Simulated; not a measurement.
# Sc3PN2: what a guessed cell relaxes into, part 3 of 3

Where does this trial cell of Sc3PN2 go when cell and atoms are let free?

DFT PBE, scalar-relativistic, plane waves, PAW.

**6. Final relaxation**

The end of the coarse run is made exact in the group found at a tolerance of 0.06 Å and reduced to its primitive cell.

input.yaml

```yaml
crystal:
  lattice:
    - [2.4247037276, -5.3521196696, 0.0]
    - [2.4247037276, 5.3521196696, 0.0]
    - [0.0, 0.0, 3.6616129986]
  atoms:
    - { symbol: Sc, position: [0.5, 0.5, 0.0] }
    - { symbol: Sc, position: [0.1644605567, 0.8355394433, 0.5] }
    - { symbol: Sc, position: [0.8355394433, 0.1644605567, 0.5] }
    - { symbol: P, position: [0.0, 0.0, 0.0] }
    - { symbol: "N", position: [0.3527328928, 0.6472671072, 0.5] }
    - { symbol: "N", position: [0.6472671072, 0.3527328928, 0.5] }
basis:
  ecutwfc: 420
kpoints:
  mp_grid: { grid: [8, 8, 10] }
hamiltonian:
  xc: pbe
scf:
  occupations: { method: gaussian, width: 0.1 }
output:
  forces: true
  stress: true
  eigenvalues: true
  write_density: true
  write_potential: true
  elf: true
  volumetric_format: npy
relax:
  adjacent_minimum: "off"
  f_tol: 0.01
  max_steps: 80
  cell: { stress_tol: 0.05 }
```

Started as:

```bash
dft run input.yaml --threads 1 --pin off --max-ram 2560MiB --backend cpu --events-out ev --progress --plain --runs-dir out
```

What it wrote:

```text
Warning: RAYON_NUM_THREADS=1 ignored (pool sized by the plan → 1); use --threads N
Engine: dft, x86_64-unknown-linux-gnu
Pseudopotentials: kind: paw
Pseudopotential: Sc, paw, valence charge 11, recommended cutoff 420 eV (normal), Sc.paw
Pseudopotential: P, paw, valence charge 5, recommended cutoff 420 eV (normal), P.paw
Pseudopotential: N, paw, valence charge 5, recommended cutoff 420 eV (normal), N.paw
Functional definition: PBE
  parameter kappa = 0.804
  parameter beta = 0.06672455060314922
  exchange = pbe_x(kappa = kappa, mu = beta*pi^2/3)
  correlation = pbe_c(beta = beta)
Crystal: 6 atoms, lattice volume = 95.036 Å³
Basis set: ecut = 420 eV, 1853 PW (Γ), exchange–correlation on 80×80×50 points (8 copies of the dense FFT grid, shifted against one another)
Bands: 30, of which v1, the nominal top of the filled ones, is band 24 counted from 1 (23 counted from 0)
Symmetry: 8 space group operations
Space group: Cmmm (ITA 65), of the structure as read, at distance tolerance 4.6e-5 Å
k-points: 126 of 640
Non-local potential: Sc, projectors of the file, l = 0: 3, l = 1: 2, l = 2: 3, l = 3: 1
Non-local potential: P, projectors of the file, l = 0: 2, l = 1: 2, l = 2: 2
Non-local potential: N, projectors of the file, l = 0: 2, l = 1: 2, l = 2: 1
PAW form: soft (Blöchl's): semilocal exchange-correlation on the pseudo side does not see the compensation charge
PAW one-centre angular grid: Sc, 590 points (default); XC on 64 Gauss nodes
PAW one-centre angular grid: P, 110 points (default); XC on 64 Gauss nodes
PAW one-centre angular grid: N, 110 points (default); XC on 64 Gauss nodes
Initial density: superposition of atomic densities (neutral atoms: chi_scale 0, normalization atom), corrected by the library's trained network
Initial wavefunctions: pseudopotential atomic-orbital guess
Functional: x = pbe(κ = 0.804, μ = 0.2195149727645171), c = pbe(β = 0.06672455060314922)
SCF iter   1: F=—  HF=-7938.818628 eV  |F-HF|=—  |Δ(HF+E_count)|=         —  Δρ=3.83e-3  dr2=9.12e-3  ethr=1.77e-3  ⟨swp⟩=5.7  Hψ=16912  notcnv=0
preconditioner: auto → Kerker (q_TF=auto, 2.435 Å⁻¹)  [metal: Δε(μ)=0.047 eV  Ē_g=7.056 eV  σ=0.100 eV  W_gap=0.26  n_scr=26 (ndim 8)  ℏωp=18.7 eV  f_vac=0.000  D(μ)=0.32/eV (n_scr^D=0)]
SCF iter   2: F=—  HF=-7938.816188 eV  |F-HF|=—  |Δ(HF+E_count)|=   2.44e-3  Δρ=2.00e-3  dr2=3.23e-3  ethr=1.90e-5  ⟨swp⟩=2.0  Hψ=5611  notcnv=0  defer=4
SCF iter   3: F=—  HF=-7938.815821 eV  |F-HF|=—  |Δ(HF+E_count)|=   3.67e-4  Δρ=4.38e-4  dr2=4.07e-4  ethr=6.73e-6  ⟨swp⟩=2.8  Hψ=6302  notcnv=0  defer=4
SCF iter   4: F=—  HF=-7938.815810 eV  |F-HF|=—  |Δ(HF+E_count)|=   1.04e-5  Δρ=2.48e-4  dr2=8.13e-5  ethr=8.49e-7  ⟨swp⟩=2.0  Hψ=4654  notcnv=0  defer=4
SCF iter   5: F=—  HF=-7938.815905 eV  |F-HF|=—  |Δ(HF+E_count)|=   9.47e-5  Δρ=2.27e-4  dr2=6.96e-5  ethr=1.69e-7  ⟨swp⟩=2.0  Hψ=5119  notcnv=0  defer=4
SCF iter   6: F=—  HF=-7938.815897 eV  |F-HF|=—  |Δ(HF+E_count)|=   7.95e-6  Δρ=4.01e-5  dr2=3.90e-6  ethr=1.45e-7  ⟨swp⟩=2.0  Hψ=4607  notcnv=0  defer=5
SCF iter   7: F=—  HF=-7938.815897 eV  |F-HF|=—  |Δ(HF+E_count)|=   1.85e-7  Δρ=1.40e-5  dr2=4.38e-7  ethr=8.13e-9  ⟨swp⟩=2.0  Hψ=4712  notcnv=0  defer=6
SCF iter   8: F=-7938.815897 eV  HF=-7938.815897 eV  |F-HF|=2.71e-8  |Δ(HF+E_count)|=   5.70e-8  Δρ=5.61e-6  dr2=6.23e-8  ethr=2.08e-10  ⟨swp⟩=14.5  Hψ=26522  notcnv=0
SCF 1 converged in 8 iterations: F = -7938.815897 eV  dr2 = 6.23e-8
relax step   1: F+E_penalty+E_count = -7938.81589709 eV  Δ(F+E_penalty+E_count) = +0.000e0 eV  max|allowed force component| = 3.435e-2 eV/Å  Δτ_max = 0.0000 Å  P = +0.211 GPa  Ω = 95.036 Å³  (8 SCF iters, dr2 threshold 1.00e-7 eV, accepted)
Crystal: 6 atoms, lattice volume = 95.281 Å³
Basis set: ecut = 420 eV, 1857 PW (Γ), exchange–correlation on 80×80×50 points (8 copies of the dense FFT grid, shifted against one another)
Initial density: handed on by an earlier stage of this run
Initial wavefunctions: those handed on with the density
iter 1 solved again at ethr=7.29e-7 eV; its pass at ethr=3.10e-3 eV (dr2=3.50e-4 eV) is discarded
SCF iter   1: F=—  HF=-7938.815607 eV  |F-HF|=—  |Δ(HF+E_count)|=         —  Δρ=5.84e-4  dr2=3.15e-4  ethr=7.29e-7  ⟨swp⟩=2.7  Hψ=20894  notcnv=0
preconditioner: auto → Kerker (q_TF=auto, 2.434 Å⁻¹)  [metal: Δε(μ)=0.049 eV  Ē_g=7.043 eV  σ=0.100 eV  W_gap=0.27  n_scr=26 (ndim 8)  ℏωp=18.6 eV  f_vac=0.000  D(μ)=0.33/eV (n_scr^D=0)]
SCF iter   2: F=—  HF=-7938.815561 eV  |F-HF|=—  |Δ(HF+E_count)|=   4.55e-5  Δρ=2.46e-4  dr2=4.44e-5  ethr=6.57e-7  ⟨swp⟩=2.0  Hψ=5292  notcnv=0
SCF iter   3: F=—  HF=-7938.815641 eV  |F-HF|=—  |Δ(HF+E_count)|=   8.00e-5  Δρ=1.25e-4  dr2=1.57e-5  ethr=9.25e-8  ⟨swp⟩=2.0  Hψ=4572  notcnv=0
SCF iter   4: F=—  HF=-7938.815640 eV  |F-HF|=—  |Δ(HF+E_count)|=   1.19e-6  Δρ=3.60e-5  dr2=3.05e-6  ethr=3.26e-8  ⟨swp⟩=2.3  Hψ=5162  notcnv=0
SCF iter   5: F=—  HF=-7938.815640 eV  |F-HF|=—  |Δ(HF+E_count)|=   2.28e-7  Δρ=1.22e-5  dr2=3.84e-7  ethr=6.36e-9  ⟨swp⟩=2.0  Hψ=4641  notcnv=0
SCF iter   6: F=-7938.815640 eV  HF=-7938.815640 eV  |F-HF|=1.40e-8  |Δ(HF+E_count)|=   6.76e-9  Δρ=4.54e-6  dr2=4.79e-8  ethr=5.52e-10  ⟨swp⟩=10.7  Hψ=25210  notcnv=0
SCF 2 converged in 6 iterations: F = -7938.815640 eV  dr2 = 4.79e-8
relax step   2: F+E_penalty+E_count = -7938.81563973 eV  Δ(F+E_penalty+E_count) = +2.574e-4 eV  max|allowed force component| = 4.492e-2 eV/Å  Δτ_max = 0.0047 Å  P = -0.072 GPa  Ω = 95.281 Å³  energy of the carried Pulay correction = -3.177e-4 eV  (6 SCF iters, dr2 threshold 2.65e-7 eV, accepted)
Crystal: 6 atoms, lattice volume = 95.260 Å³
iter 1 solved again at ethr=2.31e-7 eV; its pass at ethr=3.10e-3 eV (dr2=1.11e-4 eV) is discarded
SCF iter   1: F=—  HF=-7938.815757 eV  |F-HF|=—  |Δ(HF+E_count)|=         —  Δρ=3.38e-4  dr2=1.04e-4  ethr=2.31e-7  ⟨swp⟩=3.0  Hψ=21674  notcnv=0
preconditioner: auto → Kerker (q_TF=auto, 2.434 Å⁻¹)  [metal: Δε(μ)=0.055 eV  Ē_g=7.048 eV  σ=0.100 eV  W_gap=0.30  n_scr=26 (ndim 8)  ℏωp=18.6 eV  f_vac=0.000  D(μ)=0.32/eV (n_scr^D=0)]
SCF iter   2: F=—  HF=-7938.815828 eV  |F-HF|=—  |Δ(HF+E_count)|=   7.14e-5  Δρ=1.46e-4  dr2=1.33e-5  ethr=2.16e-7  ⟨swp⟩=2.0  Hψ=5292  notcnv=0
SCF iter   3: F=—  HF=-7938.815827 eV  |F-HF|=—  |Δ(HF+E_count)|=   1.60e-6  Δρ=7.16e-5  dr2=4.22e-6  ethr=2.77e-8  ⟨swp⟩=2.0  Hψ=4856  notcnv=0
SCF iter   4: F=—  HF=-7938.815826 eV  |F-HF|=—  |Δ(HF+E_count)|=   3.81e-7  Δρ=1.54e-5  dr2=2.89e-7  ethr=8.79e-9  ⟨swp⟩=2.0  Hψ=5292  notcnv=0
SCF iter   5: F=-7938.815826 eV  HF=-7938.815826 eV  |F-HF|=7.48e-9  |Δ(HF+E_count)|=   1.79e-8  Δρ=4.23e-6  dr2=2.29e-8  ethr=2.63e-10  ⟨swp⟩=10.3  Hψ=24524  notcnv=0
SCF 3 converged in 5 iterations: F = -7938.815826 eV  dr2 = 2.29e-8
relax step   3: F+E_penalty+E_count = -7938.81582624 eV  Δ(F+E_penalty+E_count) = -1.865e-4 eV  max|allowed force component| = 1.104e-2 eV/Å  Δτ_max = 0.0025 Å  P = -0.040 GPa  Ω = 95.260 Å³  energy of the carried Pulay correction = -2.909e-4 eV  (5 SCF iters, dr2 threshold 1.26e-7 eV, accepted)
Crystal: 6 atoms, lattice volume = 95.249 Å³
iter 1 solved again at ethr=1.94e-9 eV; its pass at ethr=3.10e-3 eV (dr2=9.33e-7 eV) is discarded
SCF iter   1: F=—  HF=-7938.815762 eV  |F-HF|=—  |Δ(HF+E_count)|=         —  Δρ=3.17e-5  dr2=1.11e-6  ethr=1.94e-9  ⟨swp⟩=2.9  Hψ=21584  notcnv=0
preconditioner: auto → Kerker (q_TF=auto, 2.434 Å⁻¹)  [metal: Δε(μ)=0.055 eV  Ē_g=7.047 eV  σ=0.100 eV  W_gap=0.30  n_scr=26 (ndim 8)  ℏωp=18.6 eV  f_vac=0.000  D(μ)=0.32/eV (n_scr^D=0)]
SCF iter   2: F=—  HF=-7938.815849 eV  |F-HF|=—  |Δ(HF+E_count)|=   8.75e-5  Δρ=1.54e-5  dr2=2.76e-7  ethr=1.94e-9  ⟨swp⟩=2.0  Hψ=5822  notcnv=0
SCF iter   3: F=—  HF=-7938.815849 eV  |F-HF|=—  |Δ(HF+E_count)|=   5.22e-8  Δρ=7.21e-6  dr2=6.32e-8  ethr=5.75e-10  ⟨swp⟩=2.0  Hψ=4998  notcnv=0
SCF iter   4: F=-7938.815849 eV  HF=-7938.815849 eV  |F-HF|=7.30e-9  |Δ(HF+E_count)|=   8.38e-9  Δρ=2.91e-6  dr2=1.43e-8  ethr=6.71e-11  ⟨swp⟩=8.7  Hψ=21382  notcnv=0
SCF 4 converged in 4 iterations: F = -7938.815849 eV  dr2 = 1.43e-8
relax step   4: F+E_penalty+E_count = -7938.81584933 eV  Δ(F+E_penalty+E_count) = -2.309e-5 eV  max|allowed force component| = 7.680e-3 eV/Å  Δτ_max = 0.0001 Å  P = -0.020 GPa  Ω = 95.249 Å³  energy of the carried Pulay correction = -2.770e-4 eV  (4 SCF iters, dr2 threshold 3.22e-8 eV, accepted)
Crystal: 6 atoms, lattice volume = 95.242 Å³
iter 1 solved again at ethr=1.64e-8 eV; its pass at ethr=3.10e-3 eV (dr2=7.87e-6 eV) is discarded
SCF iter   1: F=—  HF=-7938.815781 eV  |F-HF|=—  |Δ(HF+E_count)|=         —  Δρ=8.22e-5  dr2=8.73e-6  ethr=1.64e-8  ⟨swp⟩=2.0  Hψ=21108  notcnv=0
preconditioner: auto → Kerker (q_TF=auto, 2.434 Å⁻¹)  [metal: Δε(μ)=0.054 eV  Ē_g=7.048 eV  σ=0.100 eV  W_gap=0.29  n_scr=26 (ndim 8)  ℏωp=18.6 eV  f_vac=0.000  D(μ)=0.32/eV (n_scr^D=0)]
SCF iter   2: F=—  HF=-7938.815868 eV  |F-HF|=—  |Δ(HF+E_count)|=   8.65e-5  Δρ=3.64e-5  dr2=1.66e-6  ethr=1.64e-8  ⟨swp⟩=2.0  Hψ=4654  notcnv=0
SCF iter   3: F=—  HF=-7938.815867 eV  |F-HF|=—  |Δ(HF+E_count)|=   4.10e-7  Δρ=1.76e-5  dr2=3.68e-7  ethr=3.46e-9  ⟨swp⟩=2.0  Hψ=4768  notcnv=0
SCF iter   4: F=—  HF=-7938.815867 eV  |F-HF|=—  |Δ(HF+E_count)|=   6.47e-8  Δρ=6.73e-6  dr2=5.43e-8  ethr=7.67e-10  ⟨swp⟩=2.0  Hψ=5293  notcnv=0
SCF iter   5: F=-7938.815867 eV  HF=-7938.815867 eV  |F-HF|=7.57e-10  |Δ(HF+E_count)|=   4.96e-9  Δρ=2.26e-6  dr2=3.58e-9  ethr=2.17e-11  ⟨swp⟩=9.1  Hψ=22392  notcnv=0
SCF 5 converged in 5 iterations: F = -7938.815867 eV  dr2 = 3.58e-9
relax step   5: F+E_penalty+E_count = -7938.81586707 eV  Δ(F+E_penalty+E_count) = -1.774e-5 eV  max|allowed force component| = 9.353e-4 eV/Å  Δτ_max = 0.0003 Å  P = +0.001 GPa  Ω = 95.242 Å³  energy of the carried Pulay correction = -2.669e-4 eV  (5 SCF iters, dr2 threshold 1.04e-8 eV, accepted)
Initial wavefunctions: pseudopotential atomic-orbital guess (no wavefunctions were taken with the density)
iter 1 solved again at ethr=2.15e-8 eV; its pass at ethr=3.10e-3 eV (dr2=1.03e-5 eV) is discarded
SCF iter   1: F=—  HF=-7938.816020 eV  |F-HF|=—  |Δ(HF+E_count)|=         —  Δρ=1.01e-5  dr2=1.54e-8  ethr=2.15e-8  ⟨swp⟩=4.5  Hψ=27625  notcnv=0
preconditioner: auto → Kerker (q_TF=auto, 2.434 Å⁻¹)  [metal: Δε(μ)=0.053 eV  Ē_g=7.048 eV  σ=0.100 eV  W_gap=0.29  n_scr=26 (ndim 8)  ℏωp=18.6 eV  f_vac=0.000  D(μ)=0.32/eV (n_scr^D=0)]
SCF iter   2: F=—  HF=-7938.816110 eV  |F-HF|=—  |Δ(HF+E_count)|=   9.02e-5  Δρ=5.03e-6  dr2=4.02e-9  ethr=3.21e-11  ⟨swp⟩=3.0  Hψ=7707  notcnv=0
SCF iter   3: F=—  HF=-7938.816110 eV  |F-HF|=—  |Δ(HF+E_count)|=   7.16e-8  Δρ=2.15e-6  dr2=9.64e-10  ethr=8.37e-12  ⟨swp⟩=2.1  Hψ=4719  notcnv=0
SCF iter   4: F=—  HF=-7938.816110 eV  |F-HF|=—  |Δ(HF+E_count)|=   1.35e-8  Δρ=3.06e-7  dr2=8.91e-11  ethr=2.01e-12  ⟨swp⟩=2.0  Hψ=5370  notcnv=0
SCF iter   5: F=-7938.816110 eV  HF=-7938.816110 eV  |F-HF|=2.18e-11  |Δ(HF+E_count)|=  9.55e-11  Δρ=1.99e-7  dr2=4.53e-11  ethr=1.00e-12  ⟨swp⟩=8.9  Hψ=18110  notcnv=0
SCF 6 converged in 5 iterations: F = -7938.816110 eV  dr2 = 4.53e-11
relax step   6: F+E_penalty+E_count = -7938.81610997 eV  Δ(F+E_penalty+E_count) = -2.429e-4 eV  max|allowed force component| = 9.257e-4 eV/Å  Δτ_max = 0.0000 Å  P = +0.005 GPa  Ω = 95.242 Å³  stress off target by 1.41e-2 GPa  SCF on the basis re-selected at this cell (its energy is not comparable with the rows above)  (5 SCF iters)
basis re-selected at this cell: Δ(F+E_penalty+E_count) = -2.429e-4 eV, ΔP = +0.004 GPa vs the last step (what re-selecting the basis moved, of the pressure what is left beyond the Pulay correction that the steps carried, after the strain that the cell walked since its last selection, with what the two solves' SCF thresholds leave and, on support functions, any second-order correction that the steps lacked; it is no measure of the basis error at this ecutwfc). This SCF's stress stands 1.41e-2 GPa from its target on what of the cell is left free (relax.cell.stress_tol is 5.00e-2 GPa) and its largest allowed force component is 9.26e-4 eV/Å (relax.f_tol is 1.00e-2 eV/Å): within both
SCF converged after 5 iterations
Free energy (F): -7938.816110 eV
Harris-Foulkes:  -7938.816110 eV  (|F-HF|=2.18e-11)
Internal energy: -7938.814508 eV  (E = F + TS)
E sigma→0 (E₀):  -7938.815309 eV
Entropy (-TS):   -0.001602 eV (-0.267 meV/atom)
Fermi energy:    9.432552 eV
--- Per-component energies (eV) ---
  E_band       = -442.078437
  E_kinetic    = 1116.927931
  E_local      = -2953.634534  (includes V_loc(G=0)·N_el)
  E_nonlocal   = 368.435568
  E_hartree    = 1011.549060
  E_xc         = -499.403020
  E_vxc        = -607.134768  (∫ρ·V_xc dr)
  E_paw        = -3687.574024  (= ΣΔE_a)
  E_vpaw       = -389.770932  (= ΣTr[D̂ρ^β])
  E_aug_tail   = 0.000215  (compensation charges beyond the density's cutoff)
  E_ewald      = -3295.115705
  E_smearing   = -0.001602  (= −TS)
  E_closure    = -0.000000  (closes the sum)
  Σ components = -7938.816110   (vs F -7938.816110, Δ=0.00e0)
--- Forces (eV/Å), atoms counted from 1 ---
  atom   1  Sc    -0.00000000     0.00000000     0.00000000
  atom   2  Sc     0.00000000     0.00092569     0.00000000
  atom   3  Sc     0.00000000    -0.00092569     0.00000000
  atom   4  P      0.00000000     0.00000000     0.00000000
  atom   5  N      0.00000000    -0.00035084     0.00000000
  atom   6  N      0.00000000     0.00035084     0.00000000
  max |Σ_I F_I| component: 5.42e-20 eV/Å
--- Stress (GPa, compression-positive) ---
       -0.003272       0.000000       0.000000
        0.000000       0.014118       0.000000
        0.000000       0.000000       0.003035
  P = ⅓ Tr σ = 0.0046 GPa (0.046 kbar)
--- Band table (eV; the first three rows and the last of 126) ---
  k-point 0: bands = ["-39.4186", "-39.2833", "-39.2308", "-18.1977", "-18.0730", "-18.0624", "-18.0134", "-18.0021", "-17.9971", "-17.9025", "-17.7992", "-17.7404", "-3.4540", "-2.6345", "-0.5661", "6.4537", "6.4637", "6.6282", "7.1884", "7.7464", "8.0277", "8.4362", "8.5885", "9.0945", "9.8574", "10.8044", "11.3742", "11.7749", "11.9560", "12.6275"]
  k-point 1: bands = ["-39.4180", "-39.2829", "-39.2304", "-18.1960", "-18.0806", "-18.0630", "-18.0171", "-18.0013", "-17.9963", "-17.9108", "-17.7997", "-17.7409", "-3.4088", "-2.6392", "-0.5479", "6.4861", "6.5052", "6.6995", "7.2302", "7.6896", "7.7981", "7.9910", "8.6510", "9.5622", "9.6867", "10.7394", "11.4538", "11.8023", "11.8396", "12.5606"]
  k-point 2: bands = ["-39.4164", "-39.2819", "-39.2292", "-18.1915", "-18.1006", "-18.0694", "-18.0218", "-18.0003", "-17.9943", "-17.9314", "-17.8012", "-17.7422", "-3.2871", "-2.6518", "-0.5008", "6.5319", "6.6288", "6.8801", "7.2640", "7.3510", "7.3996", "7.6413", "8.7497", "9.2734", "10.2831", "10.4633", "11.6288", "11.6494", "11.9538", "12.5156"]
  k-point 125: bands = ["-39.4123", "-39.2751", "-39.2304", "-18.1797", "-18.1609", "-18.1039", "-18.0299", "-18.0062", "-17.9947", "-17.9229", "-17.8366", "-17.7400", "-2.8961", "-2.6777", "-0.4000", "5.2916", "6.2298", "7.1457", "7.2760", "7.7473", "7.7747", "7.8424", "8.3421", "8.8737", "9.7765", "10.3462", "12.0688", "12.6730", "12.6785", "13.0506"]
--- Relaxed structure (5 steps of the walk, 5 accepted, 1 SCFs on fresh bases) ---
  F+E_penalty+E_count = -7938.81610997 eV   max|allowed force component| = 9.257e-4 eV/Å   (the final SCF, on the basis selected at the relaxed cell)
  cell:  # Å, volume = 95.2416 Å³
    - [2.427238552596875, -5.354282184614455, 0.0]
    - [2.427238552596875, 5.354282184614455, 0.0]
    - [0.0, 0.0, 3.6642316852544385]
  atoms:
    - { symbol: Sc, position: [0.5, 0.5, 0.0] }
    - { symbol: Sc, position: [0.1644711993748797, 0.8355288006251202, 0.5] }
    - { symbol: Sc, position: [0.8355288006251202, 0.1644711993748797, 0.5] }
    - { symbol: P, position: [-6.963493340942913e-21, 6.963493340942925e-21, 0.0] }
    - { symbol: N, position: [0.35250529161306865, 0.6474947083869314, 0.5] }
    - { symbol: N, position: [0.6474947083869314, 0.35250529161306865, 0.5] }
```

Wall time 2.6 min (1 thread of Intel Xeon at 2.70GHz, shared host); peak memory 0.6 GiB.

The steps of the relaxation:

| step | E - E(step 1) (eV/cell) | largest force component (eV/Å) | pressure (GPa) | volume (Å³) |
| --- | --- | --- | --- | --- |
| 1 | 0.0000 | 0.0343 | 0.21 | 95.04 |
| 2 | 0.0003 | 0.0449 | -0.07 | 95.28 |
| 3 | 0.0001 | 0.0110 | -0.04 | 95.26 |
| 4 | 0.0000 | 0.0077 | -0.02 | 95.25 |
| 5 | 0.0000 | 0.0009 | 0.00 | 95.24 |
| 6 | -0.0002 | 0.0009 | 0.00 | 95.24 |

Step 1 is the start. Step 6 repeats the geometry before it on a plane-wave basis chosen anew for that cell, so its energy need not be comparable with the rows above.

Lengths and angles in the start's conventional setting:

|  | before | after | change |
| --- | --- | --- | --- |
| a (Å) | 4.849 | 4.854 | +0.1 % |
| b (Å) | 10.704 | 10.709 | 0.0 % |
| c (Å) | 3.662 | 3.664 | +0.1 % |
| volume (Å³/atom) | 15.84 | 15.87 | +0.2 % |
| shortest distance (Å) | 2.015 | 2.014 | -0.1 % |
| space group (0.01 Å) | Cmmm | Cmmm | same |

Forces and stress were held to the start's 8 operations: a distortion of lower symmetry was not tested.

Axes a, b and c in the maps are those of this run's conventional cell (a, b, c = 4.854, 10.709, 3.664 Å).

Density in a lattice plane of the grid's cell (edges 10.71 and 3.66 Å, at 0.000 of the third edge), which holds Sc and P and N.

Values in e/Å³, 6 rows by 12 columns:
```
0.72 0.46 0.12 0.07 0.16 0.30 3.00 0.30 0.16 0.07 0.12 0.46
0.31 0.39 3.04 0.34 1.28 0.53 0.13 0.53 1.28 0.34 3.04 0.39
0.13 0.93 7.38 0.93 3.79 1.23 0.10 1.23 3.79 0.93 7.38 0.93
0.31 0.39 3.04 0.34 1.28 0.53 0.13 0.53 1.28 0.34 3.04 0.39
0.72 0.46 0.12 0.07 0.16 0.30 3.00 0.30 0.16 0.07 0.12 0.46
0.03 0.60 0.09 0.03 0.05 0.71 7.35 0.71 0.05 0.03 0.09 0.60
```
Columns run along the first of these edges and rows up along the second, over one cell in 12 and 6 even steps from the bottom left corner. Atoms in the plane (fractional): Sc at (0.50, 0.00), Sc at (0.84, 0.50), Sc at (0.16, 0.50), P at (0.00, 0.00), N at (0.65, 0.50), N at (0.35, 0.50).

ELF in the same plane.

Ten even steps from ' ' (0.00) to '@' (0.85):
```
##@@%%--    ..==++==..##@@##..==++==..    --%%@@
%%**::##@@##::%%@@@@%%::  ::%%@@@@%%::##@@##::**
::  ++##  ##--@@----@@**..**@@----@@--##  ##++  
%%**::##@@##::%%@@@@%%::  ::%%@@@@%%::##@@##::**
##@@%%--    ..==++==..##@@##..==++==..    --%%@@
  ::@@@@==          ==##  ##==          ==@@@@::
```
Columns run along the first of these edges and rows up along the second, over one cell in 24 and 6 even steps from the bottom left corner. Atoms in the plane (fractional): Sc at (0.50, 0.00), Sc at (0.84, 0.50), Sc at (0.16, 0.50), P at (0.00, 0.00), N at (0.65, 0.50), N at (0.35, 0.50).

Both are smooth fields of the valence electrons: close to the nuclei they are not physical.

Maxima of ELF outside the ion cores: 0.85 in the shell around N, 0.6 Å from N; 0.84 in the shell around P, 0.9 Å from P.

**7. Summary of results**

The summary covers parts 1 to 3. Changes of volume or cell count from the first structure of part 1.

```
                                                                       quantity                                                                       value
                                         symmetry at the end (tolerance 0.05 Å)                                                   space group Cmmm (No. 65)
                                                              conventional cell  a = 4.854 Å, b = 10.709 Å, c = 3.664 Å, α = 90.00°, β = 90.00°, γ = 90.00°
                                                                         volume                                                               15.87 Å³/atom
energy over the elements (uncorrected; H, N, O, F and Cl as molecules), black P                                                               -1.28 eV/atom
                                                                gap on the mesh                                                                none (metal)
```

**Reading.** The space group Cmmm (No. 65) is kept, and the volume per atom grows by 5.9 % from the first guess. It lies below the elements, which doesn't yet make it stable: competing phases were not computed in this session. No finished test with a distortion of lower symmetry is shown, so the end may be a saddle point. Other magnetic orders were not searched.
